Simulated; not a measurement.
# CH5BSSn: the cost of one run

All numbers are computed with an electronic-structure code through its Python package. Level of theory: MP2/def2-SVP.

### 1 The system

Bond lengths: B1–C2 1.505 Å, C2–S3 1.416 Å, C2–Sn4 2.071 Å, B1–H5 1.203 Å, B1–H6 1.240 Å, Sn4–H7 1.731 Å, Sn4–H8 1.774 Å, Sn4–H9 1.815 Å. Angles: B1–C2–S3 118.9°, B1–C2–Sn4 121.9°, S3–C2–Sn4 118.9°, C2–B1–H5 124.6°, C2–B1–H6 121.3°, H5–B1–H6 114.1°, C2–Sn4–H7 112.4°, C2–Sn4–H8 108.1°, C2–Sn4–H9 110.3°, H7–Sn4–H8 109.3°, H7–Sn4–H9 109.3°, H8–Sn4–H9 107.2°.

The script holds or builds the structure itself.

### 2 Script

File scan_ch5bssn.py:

```python
'''Potential curve of CH5BSSn along one bond.'''

import warnings

import dft as az
import matplotlib.pyplot as plt
import numpy as np


def main() -> None:
    warnings.simplefilter('ignore', az.DeckWarning)

    molecule = (
        az.Crystal.molecule()
        .atom('B', [0.1957, 1.4332, -0.941])
        .atom('C', [0.6699, 0.0719, -0.5086])
        .atom('S', [1.753, -0.5251, -1.1978])
        .atom('Sn', [-0.3428, -1.0381, 0.9164])
        .atom('H', [0.7031, 2.0889, -1.8132])
        .atom('H', [-0.8125, 1.9523, -0.4399])
        .atom('H', [0.7007, -2.1186, 1.7758])
        .atom('H', [-1.6056, -1.972, 0.0927])
        .atom('H', [-1.1732, 0.0612, 2.0986])
    )

    symbols = [site.symbol for site in molecule.cartesian_sites]
    start = np.array([site.position_ang for site in molecule.cartesian_sites])
    axis = (start[7] - start[3]) / np.linalg.norm(start[7] - start[3])
    moving = [7]
    lengths, energies = [1.561, 1.632, 1.703, 1.774, 1.844, 1.915, 1.986, 2.093], []
    for length in lengths:
        xyz = start.copy()
        xyz[moving] += (length - np.linalg.norm(start[7] - start[3])) * axis
        point = az.Crystal.molecule()
        for symbol, xyz in zip(symbols, xyz):
            point = point.atom(symbol, xyz.tolist())
        setup = (
            point.calculation()
            .basis(gaussian='def2-SVP')
            .correlation('MP2')
        )
        r = setup.run(threads=1, pin='off').report
        energies.append(r['free_energy_ev'])
        print(f'r = {length:6.3f} A  E = {energies[-1]:.5f} eV  <S^2> = {abs(r["mean_field"]["state"]["spin_squared"]):.3f}')

    # quartic fit about the minimum
    fit = np.polynomial.Polynomial.fit(lengths, np.array(energies) - min(energies), 4).convert()
    roots = [r.real for r in fit.deriv().roots() if abs(r.imag) < 1e-9 and fit.deriv(2)(r.real) > 0]
    r_e = min(roots, key=lambda r: abs(r - lengths[int(np.argmin(energies))]))
    print(f'minimum of the fit at {r_e:.4f} A, force constant {fit.deriv(2)(r_e):.2f} eV/A^2')
    plt.figure(figsize=(4.5, 3))
    plt.plot(lengths, np.array(energies) - min(energies), 'o-')
    plt.xlabel('bond length (A)')
    plt.ylabel('E - E(min) (eV)')
    plt.tight_layout()
    plt.savefig('scan.png', dpi=100)


if __name__ == '__main__':
    main()
```

### 3 The input behind the calls

The engine receives this input (first run):

```yaml
crystal:
  periodic: [false, false, false]
  atoms:
    - { symbol: B, position_ang: [0.1957, 1.4332, -0.941] }
    - { symbol: C, position_ang: [0.6699, 0.0719, -0.5086] }
    - { symbol: S, position_ang: [1.753, -0.5251, -1.1978] }
    - { symbol: Sn, position_ang: [-0.3428, -1.0381, 0.9164] }
    - { symbol: H, position_ang: [0.7031, 2.0889, -1.8132] }
    - { symbol: H, position_ang: [-0.8125, 1.9523, -0.4399] }
    - { symbol: H, position_ang: [0.7007, -2.1186, 1.7758] }
    - { symbol: H, position_ang: [-1.4542896454081815, -1.8600988753933327, 0.19139681586734308] }
    - { symbol: H, position_ang: [-1.1732, 0.0612, 2.0986] }
basis:
  gaussian:
    orbitals: def2-SVP
correlation:
  method: mp2
```

### 4 Launch

Started as:

```console
python scan_ch5bssn.py
```

**Question.** How long does this script take on 1 thread of Arm Neoverse V1, shared host, and how much memory does it need?

About 19 s, with a peak of 0.3 GiB.
